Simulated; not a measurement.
# Zn started in the widest void in zincblende ZnSe, 65 atoms, charge 0, part 2 of 2

PAW. The steps go on from the part before.

**3. HSE06 on the final geometry**

File in.yaml:

```yaml
crystal:
  lattice:
    - [11.266746, 0.000000, 0.000000]
    - [0.000000, 11.266746, 0.000000]
    - [0.000000, 0.000000, 11.266746]
  atoms:
    - { symbol: Zn, position: [0.000146, 0.000018, 0.001016] }
    - { symbol: Zn, position: [0.002026, 0.001934, 0.500757] }
    - { symbol: Zn, position: [0.998078, 0.499440, 0.999651] }
    - { symbol: Zn, position: [0.999075, 0.500009, 0.501032] }
    - { symbol: Zn, position: [0.499588, 0.998004, 0.999634] }
    - { symbol: Zn, position: [0.500130, 0.999064, 0.500989] }
    - { symbol: Zn, position: [0.499676, 0.499429, 0.995971] }
    - { symbol: Zn, position: [0.502774, 0.502683, 0.497629] }
    - { symbol: Zn, position: [0.249555, 0.249361, 0.000866] }
    - { symbol: Zn, position: [0.246115, 0.246008, 0.496356] }
    - { symbol: Zn, position: [0.234476, 0.760181, 0.010569] }
    - { symbol: Zn, position: [0.249570, 0.750542, 0.499699] }
    - { symbol: Zn, position: [0.760369, 0.234224, 0.010674] }
    - { symbol: Zn, position: [0.750682, 0.249375, 0.499724] }
    - { symbol: Zn, position: [0.750077, 0.749889, 0.000182] }
    - { symbol: Zn, position: [0.760456, 0.760367, 0.484507] }
    - { symbol: Zn, position: [0.250564, 0.001955, 0.252220] }
    - { symbol: Zn, position: [0.250779, 0.999029, 0.750368] }
    - { symbol: Zn, position: [0.250776, 0.500070, 0.249330] }
    - { symbol: Zn, position: [0.247329, 0.502811, 0.753112] }
    - { symbol: Zn, position: [0.750858, 0.000074, 0.250318] }
    - { symbol: Zn, position: [0.749482, 0.998094, 0.749833] }
    - { symbol: Zn, position: [0.749460, 0.499571, 0.248354] }
    - { symbol: Zn, position: [0.745549, 0.499565, 0.749873] }
    - { symbol: Zn, position: [0.002073, 0.250499, 0.252243] }
    - { symbol: Zn, position: [0.999112, 0.250768, 0.750327] }
    - { symbol: Zn, position: [0.000234, 0.750780, 0.250305] }
    - { symbol: Zn, position: [0.998167, 0.749375, 0.749783] }
    - { symbol: Zn, position: [0.500174, 0.250751, 0.249350] }
    - { symbol: Zn, position: [0.502859, 0.247374, 0.753072] }
    - { symbol: Zn, position: [0.499638, 0.749401, 0.248349] }
    - { symbol: Zn, position: [0.499820, 0.745694, 0.749619] }
    - { symbol: Zn, position: [0.510407, 0.510299, 0.760612] }
    - { symbol: Se, position: [0.124827, 0.124730, 0.125971] }
    - { symbol: Se, position: [0.125354, 0.125283, 0.626778] }
    - { symbol: Se, position: [0.120618, 0.622951, 0.128027] }
    - { symbol: Se, position: [0.124120, 0.625237, 0.624586] }
    - { symbol: Se, position: [0.623053, 0.120466, 0.128108] }
    - { symbol: Se, position: [0.625308, 0.124030, 0.624647] }
    - { symbol: Se, position: [0.623718, 0.623635, 0.122862] }
    - { symbol: Se, position: [0.637002, 0.636965, 0.607782] }
    - { symbol: Se, position: [0.375116, 0.375026, 0.123505] }
    - { symbol: Se, position: [0.372297, 0.372269, 0.622576] }
    - { symbol: Se, position: [0.373243, 0.876673, 0.126970] }
    - { symbol: Se, position: [0.375130, 0.873237, 0.625317] }
    - { symbol: Se, position: [0.876759, 0.373160, 0.127019] }
    - { symbol: Se, position: [0.873228, 0.375075, 0.625369] }
    - { symbol: Se, position: [0.874738, 0.874644, 0.124937] }
    - { symbol: Se, position: [0.876785, 0.876693, 0.623476] }
    - { symbol: Se, position: [0.376562, 0.125310, 0.375561] }
    - { symbol: Se, position: [0.374418, 0.123995, 0.875508] }
    - { symbol: Se, position: [0.374420, 0.625221, 0.374289] }
    - { symbol: Se, position: [0.357918, 0.636838, 0.887111] }
    - { symbol: Se, position: [0.875807, 0.124741, 0.375021] }
    - { symbol: Se, position: [0.877897, 0.120547, 0.873318] }
    - { symbol: Se, position: [0.877948, 0.623025, 0.370784] }
    - { symbol: Se, position: [0.872680, 0.623583, 0.873866] }
    - { symbol: Se, position: [0.125360, 0.376490, 0.375600] }
    - { symbol: Se, position: [0.124126, 0.374300, 0.875539] }
    - { symbol: Se, position: [0.124850, 0.875697, 0.375058] }
    - { symbol: Se, position: [0.120650, 0.877731, 0.873321] }
    - { symbol: Se, position: [0.625370, 0.374316, 0.374316] }
    - { symbol: Se, position: [0.636949, 0.357579, 0.887314] }
    - { symbol: Se, position: [0.623091, 0.877834, 0.370802] }
    - { symbol: Se, position: [0.623756, 0.872612, 0.873897] }
  symmetry: { detect: false }
kpoints:
  mp_grid: { grid: [1, 1, 1], shift: [0.25, 0.25, 0.25] }
hamiltonian:
  xc: hse06
scf:
  occupations: { method: fermi_dirac, width: 0.01 }
output:
  forces: true
  eigenvalues: true
  populations: true
  eigenstates: { kpoints: [[0.25, 0.25, 0.25]], e_range: [-6.0, 6.0], localisation: true }
```

The run is started by

```sh
$ dft run in.yaml --threads 8 --pin off --max-ram 118750MiB --runs-dir r --events-out ev --progress --plain --backend cuda --devices 0,
```

Only the run's report was kept, not its log:

| item | value |
| --- | --- |
| plane waves | 28017 |
| k points | 1 |
| bands | 545 |
| electrons | 908 |
| SCF iterations | 25 |
| outer exchange loops | 3 |
| free energy (eV) | -284632.6124 |
| E at zero smearing (eV) | -284632.6124 |
| Fermi energy (eV) | 9.299 |
| largest force (eV/Å) | 0.179 on atom 53 |

Run time: 66 s. Hardware: 1 × NVIDIA GB300 Max-Q with 8 threads of Arm Neoverse-V2, shared host; peak host memory 5.6 GiB.

At the single k point (¼, ¼, ¼) the filled levels end at 8.603 eV and the empty ones begin at 9.994 eV, a spacing of 1.39 eV.

Frontier states and how far they spread:

| level (eV) | spin | filling | atoms sharing it | main element | its share | largest atom |
| --- | --- | --- | --- | --- | --- | --- |
| 0.00 | both | 2.00 | 9.6 | Zn | 0.57 | Zn33 (0.26) |
| 1.39 | both | 0.00 | 58.3 | Zn | 0.56 | – |
| 1.75 | both | 0.00 | 50.1 | Zn | 0.58 | – |
| 1.80 | both | 0.00 | 24.2 | Zn | 0.60 | Zn24 (0.11) |
| 1.81 | both | 0.00 | 24.3 | Zn | 0.60 | – |
| 1.91 | both | 0.00 | 42.6 | Zn | 0.61 | – |

The largest force by HSE06 is 0.18 eV/Å, on Se53: the geometry is not this level's minimum.

**4. Elastic band between the two sites**

in.yaml: that of step 3 with these lines changed.

```diff
@@ -75,9 +75,75 @@
 hamiltonian:
-  xc: hse06
+  xc: pbesol
 scf:
   occupations: { method: fermi_dirac, width: 0.01 }
-output:
-  forces: true
-  eigenvalues: true
-  populations: true
-  eigenstates: { kpoints: [[0.25, 0.25, 0.25]], e_range: [-6.0, 6.0], localisation: true }
+neb:
+  images: 5
+  f_tol: 0.06
+  max_iterations: 90
+  relax_end_points: true
+  final_atoms:
+    - { symbol: Zn, position: [0.000146, 0.000018, 0.001016] }
+    - { symbol: Zn, position: [0.002026, 0.001934, 0.500757] }
+    - { symbol: Zn, position: [0.998078, 0.499440, 0.999651] }
+    - { symbol: Zn, position: [0.999075, 0.500009, 0.501032] }
+    - { symbol: Zn, position: [0.499588, 0.998004, 0.999634] }
+    - { symbol: Zn, position: [0.500130, 0.999064, 0.500989] }
+    - { symbol: Zn, position: [0.499676, 0.499429, 0.995971] }
+    - { symbol: Zn, position: [0.502774, 0.502683, 0.497629] }
+    - { symbol: Zn, position: [0.249555, 0.249361, 0.000866] }
+    - { symbol: Zn, position: [0.246115, 0.246008, 0.496356] }
+    - { symbol: Zn, position: [0.234476, 0.760181, 0.010569] }
+    - { symbol: Zn, position: [0.249570, 0.750542, 0.499699] }
+    - { symbol: Zn, position: [0.760369, 0.234224, 0.010674] }
+    - { symbol: Zn, position: [0.750682, 0.249375, 0.499724] }
+    - { symbol: Zn, position: [0.750077, 0.749889, 0.000182] }
+    - { symbol: Zn, position: [0.760456, 0.760367, 0.484507] }
+    - { symbol: Zn, position: [0.250564, 0.001955, 0.252220] }
+    - { symbol: Zn, position: [0.250779, 0.999029, 0.750368] }
+    - { symbol: Zn, position: [0.250776, 0.500070, 0.249330] }
+    - { symbol: Zn, position: [0.247329, 0.502811, 0.753112] }
+    - { symbol: Zn, position: [0.750858, 0.000074, 0.250318] }
+    - { symbol: Zn, position: [0.749482, 0.998094, 0.749833] }
+    - { symbol: Zn, position: [0.749460, 0.499571, 0.248354] }
+    - { symbol: Zn, position: [0.745549, 0.499565, 0.749873] }
+    - { symbol: Zn, position: [0.002073, 0.250499, 0.252243] }
+    - { symbol: Zn, position: [0.999112, 0.250768, 0.750327] }
+    - { symbol: Zn, position: [0.000234, 0.750780, 0.250305] }
+    - { symbol: Zn, position: [0.998167, 0.749375, 0.749783] }
+    - { symbol: Zn, position: [0.500174, 0.250751, 0.249350] }
+    - { symbol: Zn, position: [0.502859, 0.247374, 0.753072] }
+    - { symbol: Zn, position: [0.499638, 0.749401, 0.248349] }
+    - { symbol: Zn, position: [0.499820, 0.745694, 0.749619] }
+    - { symbol: Zn, position: [0.635407, 0.635299, 0.885612] }
+    - { symbol: Se, position: [0.124827, 0.124730, 0.125971] }
+    - { symbol: Se, position: [0.125354, 0.125283, 0.626778] }
+    - { symbol: Se, position: [0.120618, 0.622951, 0.128027] }
+    - { symbol: Se, position: [0.124120, 0.625237, 0.624586] }
+    - { symbol: Se, position: [0.623053, 0.120466, 0.128108] }
+    - { symbol: Se, position: [0.625308, 0.124030, 0.624647] }
+    - { symbol: Se, position: [0.623718, 0.623635, 0.122862] }
+    - { symbol: Se, position: [0.637002, 0.636965, 0.607782] }
+    - { symbol: Se, position: [0.375116, 0.375026, 0.123505] }
+    - { symbol: Se, position: [0.372297, 0.372269, 0.622576] }
+    - { symbol: Se, position: [0.373243, 0.876673, 0.126970] }
+    - { symbol: Se, position: [0.375130, 0.873237, 0.625317] }
+    - { symbol: Se, position: [0.876759, 0.373160, 0.127019] }
+    - { symbol: Se, position: [0.873228, 0.375075, 0.625369] }
+    - { symbol: Se, position: [0.874738, 0.874644, 0.124937] }
+    - { symbol: Se, position: [0.876785, 0.876693, 0.623476] }
+    - { symbol: Se, position: [0.376562, 0.125310, 0.375561] }
+    - { symbol: Se, position: [0.374418, 0.123995, 0.875508] }
+    - { symbol: Se, position: [0.374420, 0.625221, 0.374289] }
+    - { symbol: Se, position: [0.357918, 0.636838, 0.887111] }
+    - { symbol: Se, position: [0.875807, 0.124741, 0.375021] }
+    - { symbol: Se, position: [0.877897, 0.120547, 0.873318] }
+    - { symbol: Se, position: [0.877948, 0.623025, 0.370784] }
+    - { symbol: Se, position: [0.872680, 0.623583, 0.873866] }
+    - { symbol: Se, position: [0.125360, 0.376490, 0.375600] }
+    - { symbol: Se, position: [0.124126, 0.374300, 0.875539] }
+    - { symbol: Se, position: [0.124850, 0.875697, 0.375058] }
+    - { symbol: Se, position: [0.120650, 0.877731, 0.873321] }
+    - { symbol: Se, position: [0.625370, 0.374316, 0.374316] }
+    - { symbol: Se, position: [0.636949, 0.357579, 0.887314] }
+    - { symbol: Se, position: [0.623091, 0.877834, 0.370802] }
+    - { symbol: Se, position: [0.623756, 0.872612, 0.873897] }
```

The run is started by

```sh
$ dft run in.yaml --threads 8 --pin off --max-ram 118750MiB --runs-dir r --events-out ev --progress --plain --backend cuda --devices 0,
```

From the report of the run (the log itself wasn't saved):

| item | value |
| --- | --- |
| plane waves | 28017 |
| k points | 1 |
| bands | 545 |
| electrons | 908 |
| SCF iterations of the last step | 7 |
| free energy (eV) | -281884.2749 |
| E at zero smearing (eV) | -281884.2749 |
| Fermi energy (eV) | 8.882 |
| largest force (eV/Å) | 0.026 on atom 43 |

Wall time 52 s (1 × NVIDIA GB300 Max-Q with 8 threads of Arm Neoverse-V2, shared host); peak host memory 3.3 GiB.

Images of the final band:

| image | path (Å) | energy (eV) | Zn33: x | y | z (Å) |
| --- | --- | --- | --- | --- | --- |
| 0 | 0.00 | 0.000 | 5.751 | 5.749 | 8.570 |
| 1 | 0.49 | 0.072 | 5.984 | 5.982 | 8.802 |
| 2 | 0.98 | 0.158 | 6.255 | 6.254 | 9.074 |
| 3 | 1.37 | 0.094 | 6.465 | 6.465 | 9.285 |
| 4 | 1.75 | -0.079 | 6.673 | 6.672 | 9.492 |
| 5 | 2.13 | -0.278 | 6.870 | 6.869 | 9.689 |
| 6 | 2.52 | -0.346 | 7.022 | 7.021 | 9.841 |

At the highest image the nearest atoms to Zn33 are Zn24 at 2.46 Å, Zn32 at 2.46 Å, Zn7 at 2.46 Å, Se53 at 2.61 Å, Se63 at 2.61 Å.

The barrier read from these images is 0.16 eV, at the single k point (¼, ¼, ¼) in a cell of 65 atoms.

**5. HSE06 single point**

File in.yaml:

```yaml
crystal:
  lattice:
    - [11.266746, 0.000000, 0.000000]
    - [0.000000, 11.266746, 0.000000]
    - [0.000000, 0.000000, 11.266746]
  atoms:
    - { symbol: Zn, position: [0.999527, 0.999408, 0.001363] }
    - { symbol: Zn, position: [0.002668, 0.002569, 0.500880] }
    - { symbol: Zn, position: [0.998584, 0.497944, 0.000317] }
    - { symbol: Zn, position: [0.000696, 0.500054, 0.499269] }
    - { symbol: Zn, position: [0.498055, 0.998477, 0.000311] }
    - { symbol: Zn, position: [0.500151, 0.000623, 0.499251] }
    - { symbol: Zn, position: [0.496561, 0.496368, 0.007382] }
    - { symbol: Zn, position: [0.503631, 0.503541, 0.497995] }
    - { symbol: Zn, position: [0.247791, 0.247679, 0.999266] }
    - { symbol: Zn, position: [0.254752, 0.254652, 0.504951] }
    - { symbol: Zn, position: [0.231630, 0.759214, 0.009518] }
    - { symbol: Zn, position: [0.247794, 0.748967, 0.497977] }
    - { symbol: Zn, position: [0.759334, 0.231467, 0.009549] }
    - { symbol: Zn, position: [0.749073, 0.247698, 0.497992] }
    - { symbol: Zn, position: [0.747853, 0.747736, 0.998030] }
    - { symbol: Zn, position: [0.759346, 0.759259, 0.481753] }
    - { symbol: Zn, position: [0.250688, 0.002564, 0.252855] }
    - { symbol: Zn, position: [0.249047, 0.000620, 0.750353] }
    - { symbol: Zn, position: [0.249041, 0.500058, 0.250918] }
    - { symbol: Zn, position: [0.247807, 0.503528, 0.753825] }
    - { symbol: Zn, position: [0.751183, 0.999427, 0.249715] }
    - { symbol: Zn, position: [0.750132, 0.998488, 0.748250] }
    - { symbol: Zn, position: [0.750130, 0.497958, 0.248778] }
    - { symbol: Zn, position: [0.757113, 0.496477, 0.746756] }
    - { symbol: Zn, position: [0.002670, 0.250591, 0.252863] }
    - { symbol: Zn, position: [0.000701, 0.248977, 0.750347] }
    - { symbol: Zn, position: [0.999535, 0.751077, 0.249702] }
    - { symbol: Zn, position: [0.998592, 0.750027, 0.748240] }
    - { symbol: Zn, position: [0.500157, 0.248957, 0.250918] }
    - { symbol: Zn, position: [0.503635, 0.247705, 0.753834] }
    - { symbol: Zn, position: [0.498064, 0.750024, 0.248774] }
    - { symbol: Zn, position: [0.496610, 0.757080, 0.746633] }
    - { symbol: Zn, position: [0.555163, 0.555083, 0.805381] }
    - { symbol: Se, position: [0.124212, 0.124111, 0.126158] }
    - { symbol: Se, position: [0.127483, 0.127402, 0.624816] }
    - { symbol: Se, position: [0.119788, 0.622220, 0.128622] }
    - { symbol: Se, position: [0.123764, 0.624646, 0.624190] }
    - { symbol: Se, position: [0.622314, 0.119665, 0.128646] }
    - { symbol: Se, position: [0.624750, 0.123659, 0.624194] }
    - { symbol: Se, position: [0.623974, 0.623865, 0.125765] }
    - { symbol: Se, position: [0.636423, 0.636367, 0.604234] }
    - { symbol: Se, position: [0.371574, 0.371480, 0.126270] }
    - { symbol: Se, position: [0.380794, 0.380682, 0.630974] }
    - { symbol: Se, position: [0.371203, 0.875962, 0.126258] }
    - { symbol: Se, position: [0.371581, 0.875966, 0.621779] }
    - { symbol: Se, position: [0.876067, 0.371092, 0.126259] }
    - { symbol: Se, position: [0.876020, 0.371519, 0.621813] }
    - { symbol: Se, position: [0.873193, 0.873093, 0.123386] }
    - { symbol: Se, position: [0.876070, 0.875968, 0.621387] }
    - { symbol: Se, position: [0.374611, 0.127394, 0.377687] }
    - { symbol: Se, position: [0.373995, 0.123652, 0.874942] }
    - { symbol: Se, position: [0.373996, 0.624650, 0.373941] }
    - { symbol: Se, position: [0.354137, 0.636302, 0.886599] }
    - { symbol: Se, position: [0.875965, 0.124123, 0.374415] }
    - { symbol: Se, position: [0.878450, 0.119677, 0.872519] }
    - { symbol: Se, position: [0.878454, 0.622226, 0.369963] }
    - { symbol: Se, position: [0.875594, 0.623877, 0.874167] }
    - { symbol: Se, position: [0.127482, 0.374519, 0.377701] }
    - { symbol: Se, position: [0.123763, 0.373895, 0.874942] }
    - { symbol: Se, position: [0.124218, 0.875865, 0.374407] }
    - { symbol: Se, position: [0.119793, 0.878326, 0.872519] }
    - { symbol: Se, position: [0.624750, 0.373902, 0.373952] }
    - { symbol: Se, position: [0.636411, 0.353961, 0.886662] }
    - { symbol: Se, position: [0.622318, 0.878360, 0.369960] }
    - { symbol: Se, position: [0.623978, 0.875474, 0.874159] }
  symmetry: { detect: false }
kpoints:
  mp_grid: { grid: [1, 1, 1], shift: [0.25, 0.25, 0.25] }
hamiltonian:
  xc: hse06
scf:
  occupations: { method: fermi_dirac, width: 0.01 }
output:
  forces: true
  eigenvalues: true
  populations: true
  eigenstates: { kpoints: [[0.25, 0.25, 0.25]], e_range: [-6.0, 6.0], localisation: true }
```

The run is started by

```sh
$ dft run in.yaml --threads 8 --pin off --max-ram 118750MiB --runs-dir r --events-out ev --progress --plain --backend cuda --devices 0,
```

The log of this run was not kept. Its report gave:

| item | value |
| --- | --- |
| plane waves | 28017 |
| k points | 1 |
| bands | 545 |
| electrons | 908 |
| SCF iterations | 25 |
| outer exchange loops | 3 |
| free energy (eV) | -284632.4353 |
| E at zero smearing (eV) | -284632.4353 |
| Fermi energy (eV) | 9.246 |
| largest force (eV/Å) | 0.125 on atom 41 |

Wall time 66 s (1 × NVIDIA GB300 Max-Q with 8 threads of Arm Neoverse-V2, shared host); peak host memory 5.6 GiB.

Spacing of the frontier levels at the single k point (¼, ¼, ¼): 1.52 eV (8.486 to 10.005 eV).

The states next to the gap (eigenstates.tsv), from the top filled level:

| level (eV) | spin | filling | atoms sharing it | main element | its share | largest atom |
| --- | --- | --- | --- | --- | --- | --- |
| 0.00 | both | 2.00 | 9.2 | Zn | 0.54 | Zn33 (0.26) |
| 1.52 | both | 0.00 | 56.3 | Zn | 0.56 | – |
| 1.85 | both | 0.00 | 50.1 | Zn | 0.61 | – |
| 1.90 | both | 0.00 | 17.8 | Zn | 0.57 | Zn24 (0.15) |
| 1.90 | both | 0.00 | 17.8 | Zn | 0.57 | Zn7 (0.12) |

**6. What came out**

What follows sums up all 2 parts.

| level | time | top filled to lowest empty (eV) |
| --- | --- | --- |
| PBEsol, relaxation | 10 s (GPU) | 0.82 |
| HSE06 | 66 s (GPU) | 1.39 |
| HSE06, at the band's top | 66 s (GPU) | 1.52 |

| quantity | value |
| --- | --- |
| relaxation | 6 recorded steps, 1.03 eV gained |
| largest shift | 0.28 Å (Se53 and others alike) |
| barrier forwards, backwards | 0.16, 0.50 eV |
| jump | Zn by 2.20 Å |
| band iterations | 4 |
| top less start by HSE06 | 0.18 eV |

**What this shows.** Relaxation gains 1.03 eV, with shifts up to 0.28 Å (Se53 and others alike). The cell's size and k points aren't converged for it. The top is a first-order saddle. On the same two geometries HSE06 gives 0.18 eV. At the same k points, PBEsol gives a spacing 0.57 eV smaller than the 1.39 eV of HSE06. In a defect cell this spacing can involve defect levels, so it need not be the gap. No spin–orbit coupling is included; with elements this heavy it would shift the edges.
